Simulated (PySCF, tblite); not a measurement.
# C7H16BP: geometry, infrared bands and NMR shifts

Wanted: the infrared bands and NMR shifts of C7H16BP (`[BH3-][P@H+](C(=C)C)C1CCC1`), by calculation.

Computed with tblite 0.8.0 and PySCF 2.14.0, with density-fitted response routines of our own, on a single molecule in the gas phase. Atoms count from 0, in the outputs and in this text.

## Step 1: The molecule as given

25 atoms, charge 0, multiplicity 1; geometry from: force field or distance geometry start.

Bonds of the start (Å): B0–P1 1.88, P1–C2 1.80, C2–C3 1.36, C2–C4 1.49, P1–C5 1.80, C5–C6 1.52, C6–C7 1.53, C7–C8 1.52, C8–C5 1.53, B0–H9 1.19, B0–H10 1.18, B0–H11 1.22, P1–H12 1.40, C3–H13 1.06, C3–H14 1.08, C4–H15 1.11, C4–H16 1.09, C4–H17 1.11, C5–H18 1.10, C6–H19 1.09, C6–H20 1.10, C7–H21 1.11, C7–H22 1.09, C8–H23 1.10, C8–H24 1.12.

## Step 2: Optimising the geometry with GFN2-xTB

The job: settings as JSON, then the geometry in Å.

```
{"job": {"kind": "relax", "xc": "GFN2-xTB", "basis": "xTB"}, "charge": 0, "multiplicity": 1}
B     -0.339500     2.198000    -0.450300
P     -0.233800     0.322000    -0.495500
C     -1.901700    -0.294600    -0.221800
C     -2.845600     0.137600    -1.097700
C     -2.254000    -1.215100     0.896800
C      0.894500    -0.349600     0.732500
C      1.758800    -1.424700     0.088800
C      2.616600    -0.261500    -0.420000
C      2.215400     0.405700     0.890400
H     -0.736800     2.547900    -1.517500
H      0.679700     2.725200    -0.180400
H     -1.204900     2.519400     0.348900
H      0.121100    -0.104800    -1.784700
H     -2.590000     0.793500    -1.892900
H     -3.857800    -0.217300    -0.943000
H     -2.554500    -0.582100     1.762800
H     -1.481400    -1.945600     1.134300
H     -3.153200    -1.779400     0.565600
H      0.459500    -0.731000     1.673300
H      1.243800    -2.011200    -0.678200
H      2.356500    -2.010600     0.799900
H      2.132300     0.292900    -1.249400
H      3.674600    -0.493200    -0.503600
H      2.126600     1.505800     0.848700
H      2.863100    -0.003000     1.701800
```

Run with:

```bash
$ OMP_NUM_THREADS=1 python probes_run.py task.json out
```

The driver reads the jobs from task.json and runs them one after another.

Output:

```text
step      E/eV     max force
  0    -729.74917    2.738
  1    -730.02839    1.432
  2    -730.20094    0.823
  3    -730.32475    0.940
  4    -730.39221    0.701
  5    -730.44486    0.393
  6    -730.46817    0.343
  7    -730.49246    0.340
  8    -730.51027    0.265
  9    -730.52538    0.233
 10    -730.53872    0.260
 11    -730.55235    0.274
 12    -730.56608    0.283
 13    -730.57960    0.287
 14    -730.59039    0.268
 15    -730.59864    0.248
 16    -730.60625    0.217
 17    -730.61429    0.213
 18    -730.62343    0.239
 19    -730.63360    0.293
 20    -730.64409    0.236
 21    -730.65402    0.243
 22    -730.66299    0.257
 23    -730.67135    0.221
 24    -730.67887    0.225
 25    -730.68501    0.201
 26    -730.69123    0.292
 27    -730.69913    0.287
 28    -730.70837    0.250
 29    -730.71776    0.224
 30    -730.72620    0.178
 31    -730.73328    0.236
 32    -730.74010    0.201
 33    -730.74685    0.177
 34    -730.75036    0.250
 35    -730.75576    0.246
 36    -730.75972    0.159
 37    -730.76581    0.113
 38    -730.76956    0.126
 39    -730.77434    0.116
 40    -730.77719    0.098
 41    -730.77981    0.092
 42    -730.78232    0.100
 43    -730.78424    0.103
 44    -730.78577    0.098
 45    -730.78725    0.097
 46    -730.78914    0.085
 47    -730.79145    0.098
 48    -730.79305    0.098
 49    -730.79451    0.072
 50    -730.79586    0.081
 51    -730.79725    0.075
 52    -730.79858    0.072
 53    -730.79991    0.073
 54    -730.80134    0.067
 55    -730.80271    0.071
 56    -730.80380    0.062
 57    -730.80476    0.068
 58    -730.80595    0.082
 59    -730.80763    0.079
 60    -730.80971    0.089
 61    -730.81160    0.085
 62    -730.81310    0.099
 63    -730.81424    0.075
 64    -730.81534    0.089
 65    -730.81641    0.080
 66    -730.81762    0.101
 67    -730.81887    0.101
 68    -730.82018    0.070
 69    -730.82138    0.066
 70    -730.82241    0.061
 71    -730.82338    0.069
 72    -730.82448    0.078
 73    -730.82588    0.092
 74    -730.82770    0.092
 75    -730.82999    0.116
 76    -730.83276    0.126
 77    -730.83600    0.112
 78    -730.83954    0.108
 79    -730.84284    0.115
 80    -730.84548    0.128
 81    -730.84781    0.142
 82    -730.85027    0.123
 83    -730.85380    0.106
 84    -730.85630    0.103
 85    -730.85962    0.142
 86    -730.86211    0.107
 87    -730.86456    0.136
 88    -730.86715    0.110
 89    -730.86988    0.127
 90    -730.87273    0.114
 91    -730.87596    0.103
 92    -730.88036    0.111
 93    -730.88434    0.103
 94    -730.88704    0.114
 95    -730.88867    0.121
 96    -730.89050    0.103
 97    -730.89407    0.121
 98    -730.89865    0.135
 99    -730.90159    0.091
100    -730.90351    0.099
101    -730.90538    0.068
102    -730.90663    0.080
103    -730.90784    0.073
104    -730.90902    0.056
105    -730.91020    0.057
106    -730.91127    0.065
107    -730.91237    0.099
108    -730.91358    0.073
109    -730.91519    0.081
110    -730.91714    0.082
111    -730.91923    0.086
112    -730.92169    0.093
113    -730.92444    0.085
114    -730.92689    0.084
115    -730.92881    0.094
116    -730.93018    0.087
117    -730.93162    0.099
118    -730.93332    0.086
119    -730.93536    0.082
120    -730.93657    0.092
121    -730.93791    0.073
122    -730.93911    0.056
123    -730.94019    0.058
124    -730.94088    0.068
125    -730.94151    0.055
126    -730.94216    0.059
127    -730.94282    0.045
128    -730.94333    0.053
129    -730.94366    0.043
130    -730.94394    0.036
131    -730.94427    0.037
132    -730.94468    0.032
133    -730.94499    0.037
134    -730.94532    0.040
135    -730.94562    0.036
136    -730.94591    0.027
137    -730.94611    0.026
138    -730.94624    0.019
139    -730.94634    0.021
140    -730.94643    0.020
141    -730.94652    0.021
142    -730.94663    0.023
143    -730.94676    0.022
144    -730.94691    0.023
145    -730.94706    0.024
146    -730.94720    0.024
147    -730.94735    0.024
148    -730.94752    0.026
149    -730.94771    0.023
150    -730.94790    0.026
151    -730.94808    0.023
152    -730.94825    0.026
153    -730.94844    0.028
154    -730.94870    0.035
155    -730.94898    0.039
156    -730.94925    0.038
157    -730.94950    0.032
158    -730.94977    0.039
159    -730.95013    0.050
160    -730.95061    0.061
161    -730.95112    0.050
162    -730.95159    0.045
163    -730.95201    0.046
164    -730.95243    0.042
165    -730.95285    0.054
166    -730.95324    0.053
167    -730.95372    0.044
168    -730.95427    0.056
169    -730.95464    0.051
170    -730.95517    0.038
171    -730.95557    0.036
172    -730.95579    0.035
173    -730.95598    0.034
174    -730.95624    0.028
175    -730.95654    0.029
176    -730.95685    0.038
177    -730.95705    0.033
178    -730.95727    0.032
179    -730.95744    0.027
180    -730.95758    0.025
181    -730.95769    0.021
182    -730.95779    0.020
183    -730.95787    0.017
184    -730.95793    0.014
185    -730.95798    0.013
186    -730.95802    0.012
187    -730.95805    0.011
188    -730.95807    0.010
189    -730.95809    0.008
```

Relaxation path: (not every step is listed)

| step | energy from step 0 (eV) | largest force (eV/Å) |
| --- | --- | --- |
| 0 | 0.0000 | 2.7378 |
| 1 | -0.2792 | 1.4321 |
| 2 | -0.4518 | 0.8226 |
| 3 | -0.5756 | 0.9401 |
| 4 | -0.6430 | 0.7012 |
| 5 | -0.6957 | 0.3931 |
| 6 | -0.7190 | 0.3427 |
| 7 | -0.7433 | 0.3400 |
| 8 | -0.7611 | 0.2647 |
| 25 | -0.9358 | 0.2007 |
| 42 | -1.0331 | 0.1003 |
| 59 | -1.0585 | 0.0789 |
| 76 | -1.0836 | 0.1261 |
| 93 | -1.1352 | 0.1028 |
| 110 | -1.1680 | 0.0825 |
| 127 | -1.1936 | 0.0455 |
| 144 | -1.1977 | 0.0225 |
| 161 | -1.2019 | 0.0498 |
| 178 | -1.2081 | 0.0321 |
| 184 | -1.2088 | 0.0139 |
| 185 | -1.2088 | 0.0127 |
| 186 | -1.2088 | 0.0117 |
| 187 | -1.2089 | 0.0106 |
| 188 | -1.2089 | 0.0104 |
| 189 | -1.2089 | 0.0083 |

Close pairs (by a distance rule), those that changed most:

| bond | before (Å) | after (Å) | change (Å) |
| --- | --- | --- | --- |
| P1–C5 | 1.798 | 1.841 | +0.044 |
| B0–P1 | 1.880 | 1.914 | +0.034 |
| C2–C3 | 1.358 | 1.326 | -0.032 |
| C8–H24 | 1.116 | 1.088 | -0.028 |
| B0–H11 | 1.221 | 1.195 | -0.026 |
| C4–H17 | 1.112 | 1.088 | -0.024 |
| C4–H15 | 1.114 | 1.090 | -0.024 |
| C7–H21 | 1.109 | 1.088 | -0.021 |

The final coordinates are the input of the step that follows.

## Step 3: Harmonic vibrations with GFN2-xTB

The job: settings as JSON, then the geometry in Å.

```
{"job": {"kind": "ir", "xc": "GFN2-xTB", "basis": "xTB"}, "charge": 0, "multiplicity": 1}
B     -0.774654     2.544571     0.447785
P     -0.359804     0.817825    -0.265971
C     -1.720318    -0.383112    -0.392108
C     -2.134839    -0.835588    -1.567675
C     -2.363435    -0.730385     0.911852
C      0.960168    -0.111883     0.619682
C      1.374331    -1.449669    -0.017844
C      2.666889    -0.792447    -0.522412
C      2.359766     0.455596     0.317857
H     -1.640029     2.982089    -0.243993
H      0.246779     3.156570     0.393718
H     -1.127271     2.319484     1.567522
H      0.137056     0.716393    -1.566417
H     -1.654188    -0.549817    -2.489429
H     -2.978205    -1.502506    -1.655129
H     -2.577121     0.183807     1.465569
H     -1.686090    -1.336010     1.515553
H     -3.287811    -1.284350     0.762788
H      0.690686    -0.148892     1.678858
H      0.705163    -1.832565    -0.787813
H      1.549288    -2.234757     0.715925
H      2.659303    -0.600425    -1.593582
H      3.587030    -1.313662    -0.267060
H      2.369879     1.403257    -0.220914
H      2.986492     0.550620     1.202371
```

Output:

```text
mode    cm-1     km/mol
  1      29.3      0.60
  2      51.2      0.70
  3      71.9      0.97
  4     102.6      0.36
  5     118.6      4.47
  6     129.6      1.83
  7     140.8      2.57
  8     174.5      0.92
  9     253.1      0.85
 10     282.2      0.17
 11     307.4      0.43
 12     368.2      4.84
 13     430.0      7.73
 14     535.2      1.93
 15     650.4     31.20
 16     659.4      5.23
 17     691.7     13.69
 18     712.1     21.70
 19     734.4     16.49
 20     763.0      0.74
 21     810.9      0.16
 22     827.5      2.82
 23     857.6     31.56
 24     876.7     69.27
 25     894.0     45.55
 26     947.2      4.62
 27     990.0      1.28
 28    1005.4      3.30
 29    1005.8     13.41
 30    1034.1      0.74
 31    1041.5      0.32
 32    1047.1     16.13
 33    1062.2      9.26
 34    1082.7    155.76
 35    1093.7     21.54
 36    1173.4      0.41
 37    1178.1      2.63
 38    1198.0     27.93
 39    1201.9     29.78
 40    1204.4      7.53
 41    1204.7     12.32
 42    1229.5      1.97
 43    1243.6      0.11
 44    1260.7      0.48
 45    1261.1      0.39
 46    1387.7      8.44
 47    1407.4      1.88
 48    1464.5      7.32
 49    1470.0      0.33
 50    1470.4      0.27
 51    1473.1      7.03
 52    1491.1      1.10
 53    1683.3      5.88
 54    2266.4    239.98
 55    2399.6    162.62
 56    2433.0    168.97
 57    2444.8    154.03
 58    2927.3     25.06
 59    2981.1     11.76
 60    2986.5     13.71
 61    2990.3     16.90
 62    3002.6      7.02
 63    3008.9     35.40
 64    3010.0      8.17
 65    3016.9     61.08
 66    3019.8     64.92
 67    3031.5     28.28
 68    3081.3     16.47
 69    3106.0     39.55
```

The strongest bands and the atoms that carry them (share of the mass-weighted mode):

| cm⁻¹ | km/mol | atoms |
| --- | --- | --- |
| 877 | 69.3 | H12 69 % |
| 1083 | 155.8 | H11 22 %, H9 22 %, H10 21 %, B0 13 % |
| 2266 | 240.0 | H12 97 % |
| 2400 | 162.6 | H11 90 % |
| 2433 | 169.0 | H10 84 % |
| 2445 | 154.0 | H9 86 % |
| 3017 | 61.1 | H21 64 %, H24 22 % |
| 3020 | 64.9 | H22 66 %, H24 18 % |

## Step 4: NMR shieldings: PBE0/pcSseg-1

Same as in step 3 but for these lines:

```diff
@@ -1,2 +1,2 @@
-{"job": {"kind": "ir", "xc": "GFN2-xTB", "basis": "xTB"}, "charge": 0, "multiplicity": 1}
+{"job": {"kind": "nmr", "xc": "PBE0", "basis": "pcSseg-1"}, "charge": 0, "multiplicity": 1}
 B     -0.774654     2.544571     0.447785
```

Level: GIAO PBE0/pcSseg-1 NMR shielding, non-relativistic, gas phase.

Output:

```text
coarse grid: 20232 points
cycle   1  E = -641.8175453679  dE =  1.013e+00  |g| = 5.269e-01  |ddm| = 4.413e+00
cycle   2  E = -641.8211992577  dE = -3.654e-03  |g| = 5.309e-01  |ddm| = 1.201e+00
cycle   3  E = -641.9022819563  dE = -8.108e-02  |g| = 5.490e-02  |ddm| = 5.978e-01
cycle   4  E = -641.9027926971  dE = -5.107e-04  |g| = 3.078e-02  |ddm| = 8.667e-02
cycle   5  E = -641.9030240902  dE = -2.314e-04  |g| = 1.092e-02  |ddm| = 3.722e-02
cycle   6  E = -641.9030522871  dE = -2.820e-05  |g| = 2.823e-03  |ddm| = 1.258e-02
cycle   7  E = -641.9030543524  dE = -2.065e-06  |g| = 4.955e-04  |ddm| = 2.840e-03
final grid: 187544 points
cycle   8  E = -641.9602358249  dE = -6.223e-05  |g| = 1.004e-02  |ddm| = 4.279e-02
cycle   9  E = -641.9602288983  dE =  6.927e-06  |g| = 1.150e-02  |ddm| = 1.885e-02
cycle  10  E = -641.9602625313  dE = -3.363e-05  |g| = 9.954e-04  |ddm| = 1.031e-02
cycle  11  E = -641.9602627806  dE = -2.493e-07  |g| = 2.811e-04  |ddm| = 1.299e-03
cycle  12  E = -641.9602627996  dE = -1.899e-08  |g| = 1.024e-04  |ddm| = 3.500e-04
cycle  13  E = -641.9602628021  dE = -2.452e-09  |g| = 3.524e-05  |ddm| = 1.362e-04
cycle  14  E = -641.9602628024  dE = -3.267e-10  |g| = 9.424e-06  |ddm| = 4.283e-05
converged SCF energy = -641.9602628024

GIAO shielding tensors (ppm)
atom      isotropic    diamagn.    paramagn.     s11        s22        s33       span
  0 B      152.666     189.614     -36.948    146.334    152.761    158.903     12.569
  1 P      297.754     970.472    -672.719    244.161    304.085    345.015    100.854
  2 C       37.865     269.635    -231.769    -73.617     25.659    161.554    235.171
  3 C       55.091     252.682    -197.591    -54.402     76.914    142.762    197.164
  4 C      165.173     247.368     -82.195    151.696    157.545    186.277     34.581
  5 C      158.602     255.053     -96.450    149.612    157.373    168.821     19.209
  6 C      162.741     249.741     -87.000    149.701    156.210    182.313     32.612
  7 C      169.310     254.398     -85.088    156.138    166.183    185.609     29.472
  8 C      163.601     251.685     -88.084    150.133    158.035    182.636     32.502
  9 H       31.014      29.383       1.631     27.322     29.292     36.428      9.106
 10 H       30.936      29.737       1.199     27.047     30.182     35.579      8.533
 11 H       30.962      30.324       0.639     27.539     30.033     35.315      7.775
 12 H       27.066      34.766      -7.700     24.122     26.255     30.820      6.698
 13 H       25.903      32.823      -6.920     22.120     24.639     30.951      8.832
 14 H       25.820      30.660      -4.841     22.471     24.740     30.247      7.776
 15 H       29.286      29.754      -0.468     23.862     29.929     34.066     10.204
 16 H       30.173      31.648      -1.475     25.020     30.506     34.993      9.973
 17 H       29.819      29.487       0.333     25.688     27.692     36.078     10.389
 18 H       29.278      35.145      -5.867     24.963     29.297     33.574      8.611
 19 H       29.783      33.321      -3.538     25.519     29.796     34.035      8.516
 20 H       29.284      31.867      -2.583     25.519     27.336     34.996      9.477
 21 H       29.572      31.589      -2.017     25.960     27.566     35.190      9.230
 22 H       29.665      29.714      -0.048     26.023     26.174     36.798     10.775
 23 H       29.741      31.859      -2.118     25.365     28.965     34.893      9.528
 24 H       29.063      31.157      -2.094     25.417     26.833     34.939      9.522
```

Wall time 90 s (1 thread of Intel Xeon Platinum 8488C, shared host); peak memory 1.1 GiB.

Shifts follow as δ = σ(reference) − σ, with reference shieldings (ppm) from runs at the same level and on the same kind of geometry: 1H TMS 31.72, 13C TMS 186.9, 31P H3PO4 318.4, 11B BF3·OEt2 100.1. The references are single molecules in the gas phase, so shifts against H2O, NH3, PH3, H3PO4 or CFCl3 are not on the usual liquid scales and can be off by tens of ppm. Atoms listed in one row are averaged.

| atoms | environment | σ (ppm) | δ (ppm) | δ scaled to CDCl3 |
| --- | --- | --- | --- | --- |
| C2 | fully substituted alkene carbon | 37.9 | 149.1 | 143.6 |
| C3 | terminal =CH2 carbon | 55.1 | 131.8 | 126.8 |
| C5 | sp3 CH bonded to P | 158.6 | 28.3 | 25.7 |
| C6 | sp3 CH2 in a ring | 162.7 | 24.2 | 21.7 |
| C8 | sp3 CH2 in a ring | 163.6 | 23.3 | 20.8 |
| C4 | allylic methyl carbon | 165.2 | 21.8 | 19.3 |
| C7 | sp3 CH2 in a ring | 169.3 | 17.6 | 15.3 |
| H14 | hydrogen on a terminal =CH2 carbon | 25.82 | 5.90 | 5.67 |
| H13 | hydrogen on a terminal =CH2 carbon | 25.90 | 5.81 | 5.59 |
| H12 | hydrogen on a phosphorus bonded to 2 C, B | 27.07 | 4.65 | – |
| H24 | hydrogen on an sp3 CH2 in a ring | 29.06 | 2.65 | 2.61 |
| H18 | hydrogen on an sp3 CH bonded to P | 29.28 | 2.44 | 2.40 |
| H20 | hydrogen on an sp3 CH2 in a ring | 29.28 | 2.43 | 2.40 |
| H21 | hydrogen on an sp3 CH2 in a ring | 29.57 | 2.15 | 2.13 |
| H22 | hydrogen on an sp3 CH2 in a ring | 29.67 | 2.05 | 2.04 |
| H23 | hydrogen on an sp3 CH2 in a ring | 29.74 | 1.98 | 1.97 |
| H15, H16, H17 | hydrogen on an allylic methyl carbon | 29.76 | 1.96 | 1.95 |
| H19 | hydrogen on an sp3 CH2 in a ring | 29.78 | 1.93 | 1.93 |
| H9, H10, H11 | hydrogen on a boron bonded to P | 30.97 | 0.75 | – |
| B0 | boron bonded to P, 3 H | 152.7 | -52.6 | – |
| P1 | phosphorus bonded to 2 C, B, H | 297.8 | 20.6 | – |

The scaled column applies a straight-line fit of computed shieldings to shifts measured in CDCl3 (root-mean-square error 0.16 ppm for H, 1.9 ppm for C).

The run also stored atomic charges by several schemes (e):

| atoms | Mulliken | IAO | Hirshfeld | ESP fit |
| --- | --- | --- | --- | --- |
| B0 | -0.17 | -0.68 | -0.16 | -0.29 |
| P1 | 0.43 | 0.91 | 0.35 | 0.18 |
| C2 | -0.60 | -0.17 | -0.02 | 0.19 |
| C3 | -0.04 | -0.31 | -0.09 | -0.45 |
| C4 | -0.16 | -0.42 | -0.11 | -0.50 |
| C5 | -0.51 | -0.31 | -0.06 | 0.21 |
| C6 | -0.15 | -0.27 | -0.07 | -0.20 |
| C7 | -0.22 | -0.27 | -0.07 | 0.03 |
| C8 | -0.16 | -0.26 | -0.06 | -0.32 |

Mayer bond orders: B0–P1 0.84, P1–C2 0.91, C2–C3 1.96, C2–C4 1.03, P1–C5 0.89, C5–C6 1.00, C6–C7 1.04, C7–C8 1.04, C8–C5 1.00.

Ring of atoms C5, C6, C7, C8: NICS(0) 0.8, NICS(1) 0.1, NICS(1)zz 4.3 ppm (means of both faces).

## Step 5: Results

| quantity | value |
| --- | --- |
| strongest single infrared mode (GFN2-xTB) | 2266 cm⁻¹, 240 km/mol |
| zero-point energy (GFN2-xTB) | 130.8 kcal/mol |
| 13C shifts against TMS (PBE0/pcSseg-1) | 149.1, 131.8, 28.3, 24.2, 23.3, 21.8, 17.6 ppm |
| 1H shifts against TMS (PBE0/pcSseg-1, means over atoms taken as alike) | 5.90, 5.81, 4.65, 2.65, 2.44, 2.43, 2.15, 2.05, 1.98, 1.96, 1.93, 0.75 ppm |
| 11B shifts against BF3·OEt2 (PBE0/pcSseg-1) | -52.6 ppm |
| 31P shifts against H3PO4 (PBE0/pcSseg-1) | 20.6 ppm |

**Reading.** Relaxing lowered the energy by 1.209 eV in 189 steps; the close pair that moved most is P1–C5, from 1.798 to 1.841 Å. No mode is imaginary among the 69: a minimum at this level. The strongest single mode, at 2266 cm⁻¹, moves mainly H12. Unscaled tight-binding wavenumbers are off by several per cent, some by more. Its intensities can rank the bands wrongly. C2 (fully substituted alkene carbon) lies farthest downfield among carbon, at 149.1 ppm; an sp2 carbon of a C=C bond. At PBE0/pcSseg-1: The widest tensor belongs to C2: span 235 ppm, with a paramagnetic part of -232 ppm.
